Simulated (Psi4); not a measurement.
# SiClOF2 (SMILES [O][Si](F)(F)Cl): USVWN5/def2-SVP

What is the vertical doublet–quartet gap of SiClOF2 at USVWN5/def2-SVP? 

The calculation is run with Psi4 1.11.

8 further runs of the same task are left out: 7 that didn't finish, 1 set aside as unsound or not needed.

### 1 The structure to begin with

SiClOF2: 5 atoms, total charge 0, spin state doublet. As SMILES, `[O][Si](F)(F)Cl`. The shape is that of a PBE0-D4/def2-TZVP optimisation.

Bond lengths: O1–Si2 1.641 Å, Si2–F3 1.569 Å, Si2–F4 1.569 Å, Si2–Cl5 2.005 Å. Angles: O1–Si2–F3 112.3°, O1–Si2–F4 112.3°, O1–Si2–Cl5 102.8°, F3–Si2–F4 106.3°, F3–Si2–Cl5 111.7°, F4–Si2–Cl5 111.7°.

### 2 Energy and forces at USVWN5/def2-SVP

calc.inp

```
memory 2200 mb

molecule geom {
  0 2
  O     -0.32711159     0.09202966     3.06589166
  Si     0.13417055    -0.17423275     0.01058247
  F     -0.70789141    -2.82192802    -1.02555437
  F      2.98897981     0.14059562    -0.72546586
  Cl    -1.99385003     2.62426267    -1.40368857
  units au
  symmetry c1
  no_reorient
  no_com
}

set basis def2-SVP
set reference uks
set puream true
set e_convergence 1e-09
set d_convergence 1e-08
set scf_type pk
set dft_radial_points 99
set dft_spherical_points 590
set maxiter 100

e_tot, wfn = gradient('scf', dft_functional={"name": "SVWN5", "x_functionals": {"LDA_X": {}}, "c_functionals": {"LDA_C_VWN": {}}}, return_wfn=True)
oeprop(wfn, 'DIPOLE', 'QUADRUPOLE', 'MULLIKEN_CHARGES')
```

On the command line:

```sh
$ psi4 -n 1 calc.inp calc.out
```

calc.out:

```text
[...]
  Running in c1 symmetry.
[...]
  Nuclear repulsion =  309.297036903644539
[...]
  Multiplicity = 2
[...]
  Nalpha       = 29
  Nbeta        = 28
[...]
    Number of basis functions: 78
[...]
   @UKS iter   1: -1019.33358505243132    2.60673e-01   1.25445e-02 DIIS/ADIIS
[...]
   @UKS iter  15: -1019.84828975347989   -6.36646e-12   8.78533e-09 DIIS
[...]
   @S^2 Observed:                7.521584276E-01
[...]
    Orbital Energies [Eh]
    ---------------------
    Alpha Occupied:
       1A   -100.329528     2A    -65.235646     3A    -24.122003
       4A    -24.121899     5A    -18.678672     6A     -9.194376
       7A     -7.057949     8A     -7.052837     9A     -7.049766
      10A     -5.144565    11A     -3.590331    12A     -3.589741
      13A     -3.588076    14A     -1.109254    15A     -1.085547
      16A     -0.899944    17A     -0.809563    18A     -0.529556
      19A     -0.470552    20A     -0.463803    21A     -0.439488
      22A     -0.411646    23A     -0.407002    24A     -0.394818
      25A     -0.376658    26A     -0.365922    27A     -0.343345
      28A     -0.334658    29A     -0.312406
    Alpha Virtual:
[...]
  @UKS Final Energy: -1019.84828975347989
   => Energetics <=
    Nuclear Repulsion Energy =            309.2970369036445391
    One-Electron Energy =               -2033.2968844419394827
    Two-Electron Energy =                 778.4286875800038388
    DFT Exchange-Correlation Energy =     -74.2771297951887988
    Empirical Dispersion Energy =           0.0000000000000000
    VV10 Nonlocal Energy =                  0.0000000000000000
    Total Energy =                      -1019.8482897534798894
[...]
  -Total Gradient:
     Atom            X                  Y                   Z
    ------   -----------------  -----------------  -----------------
       1        0.002957585710    -0.004321990986     0.006237511207
       2        0.005140701401    -0.003588777267    -0.025924940206
       3        0.006554403956     0.017537921271     0.010289985732
       4       -0.019603012307    -0.003323490344     0.008221690739
       5        0.004974489215    -0.006321290259     0.001093967599
[...]
 Multipole Moments:
 ------------------------------------------------------------------------------------
     Multipole            Electronic (a.u.)      Nuclear  (a.u.)        Total (a.u.)
 ------------------------------------------------------------------------------------
 L = 1.  Multiply by 2.5417464519 to convert [e a0] to [Debye]
 Dipole X            :         13.9282550          -14.1041599           -0.1759049
 Dipole Y            :        -18.5121482           18.7774526            0.2653044
 Dipole Z            :         14.4987978          -14.9465999           -0.4478021
 Magnitude           :                                                    0.5494139
 L = 2.  Multiply by 1.3450342976 to convert [e a0^2] to [Debye ang]
 Quadrupole XX       :       -182.9788049          153.6064802          -29.3723247
 Quadrupole XY       :         66.6522549          -67.7579692           -1.1057143
[...]
  Mulliken Charges: (a.u.)
   Center  Symbol    Alpha    Beta     Spin     Total
       1     O     4.53702  3.69649  0.84054 -0.23351
       2    SI     6.61216  6.63376 -0.02160  0.75407
       3     F     4.61469  4.60679  0.00790 -0.22147
       4     F     4.61463  4.60672  0.00790 -0.22135
       5    CL     8.62150  8.45624  0.16526 -0.07774
   Total alpha = 29.00000, Total beta = 28.00000, Total charge =  0.00000
    Psi4 run time: 0:00:12.91
```

Run time: 14 s. Hardware: 1 thread of AMD EPYC 7R43 (Zen 3), shared host; peak memory 0.4 GiB.

### 3 The quartet: a single-point energy at USVWN5/def2-SVP

input.dat

```
memory 2.2 GB

molecule {
  0 4
  O     -0.173100     0.048700     1.622400
  Si     0.071000    -0.092200     0.005600
  F     -0.374600    -1.493300    -0.542700
  F      1.581700     0.074400    -0.383900
  Cl    -1.055100     1.388700    -0.742800
  symmetry c1
}

set basis def2-SVP
set reference uks
set puream true
set e_convergence 1e-09
set d_convergence 1e-08
set scf_type pk
set dft_radial_points 99
set dft_spherical_points 590
set maxiter 100

E, wfn = energy("scf", dft_functional={"name": "SVWN5", "x_functionals": {"LDA_X": {}}, "c_functionals": {"LDA_C_VWN": {}}}, return_wfn=True)
```

On the command line:

```sh
$ psi4 -i input.dat -o output.dat -n 1
```

output.dat:

```text
[...]
  Running in c1 symmetry.
[...]
  Nuclear repulsion =  309.297036644550076
[...]
  Multiplicity = 4
[...]
  Nalpha       = 30
  Nbeta        = 27
[...]
    Number of basis functions: 78
[...]
   @UKS iter   1: -1018.69665168267250    8.97606e-01   1.47902e-02 ADIIS/DIIS
[...]
   @UKS iter  24: -1019.55509369607762   -1.13687e-12   3.05411e-09 DIIS
[...]
   @S^2 Observed:                3.753705989E+00
[...]
    Orbital Energies [Eh]
    ---------------------
    Alpha Occupied:
       1A   -100.349481     2A    -65.187061     3A    -24.106671
       4A    -24.106575     5A    -18.767031     6A     -9.216193
       7A     -7.079209     8A     -7.074189     9A     -7.073828
      10A     -5.104827    11A     -3.549796    12A     -3.549204
      13A     -3.549129    14A     -1.094484    15A     -1.071125
      16A     -0.975472    17A     -0.833840    18A     -0.531231
      19A     -0.472437    20A     -0.469188    21A     -0.458885
      22A     -0.428558    23A     -0.422211    24A     -0.405297
      25A     -0.398500    26A     -0.395316    27A     -0.378140
      28A     -0.369495    29A     -0.359965    30A     -0.026186
    Alpha Virtual:
[...]
  @UKS Final Energy: -1019.55509369607762
   => Energetics <=
    Nuclear Repulsion Energy =            309.2970366445500758
    One-Electron Energy =               -2032.8977548257653325
    Two-Electron Energy =                 778.2814568891733416
    DFT Exchange-Correlation Energy =     -74.2358324040357758
    Empirical Dispersion Energy =           0.0000000000000000
    VV10 Nonlocal Energy =                  0.0000000000000000
    Total Energy =                      -1019.5550936960776198
[...]
 Multipole Moments:
 ------------------------------------------------------------------------------------
     Multipole            Electronic (a.u.)      Nuclear  (a.u.)        Total (a.u.)
 ------------------------------------------------------------------------------------
 L = 1.  Multiply by 2.5417464519 to convert [e a0] to [Debye]
 Dipole X            :          0.0179392           -0.5221094           -0.5041702
 Dipole Y            :          0.0872976            0.5355367            0.6228343
 Dipole Z            :         -1.0825956            1.1473129            0.0647173
 Magnitude           :                                                    0.8039269
[...]
```

Run time: 17 s. Hardware: 1 thread of AMD EPYC 7R43 (Zen 3), shared host; peak memory 0.4 GiB.

### 4 What came out

Level: USVWN5/def2-SVP.

| quantity | value |
| --- | --- |
| doublet: total energy | -1019.84829 Eh |
| doublet: dipole moment | 1.40 D |
| doublet: HOMO energy (highest over α and β) | -7.88 eV |
| doublet: LUMO energy (lowest over α and β) | -7.65 eV |
| doublet: ⟨S²⟩ | 0.752 |
| doublet: largest force on an atom | 1.372 eV/Å |
| quartet: total energy | -1019.55509 Eh |
| quartet: dipole moment | 2.04 D |
| quartet: HOMO energy (highest over α and β) | -0.71 eV |
| quartet: ⟨S²⟩ | 3.754 |
| vertical energy of the quartet above the doublet | 7.978 eV |

At this shape the quartet lies 7.98 eV (770 kJ/mol) above the doublet. The largest force (doublet) is 1.37 eV/Å: the shape isn't a stationary point for this species at this level.
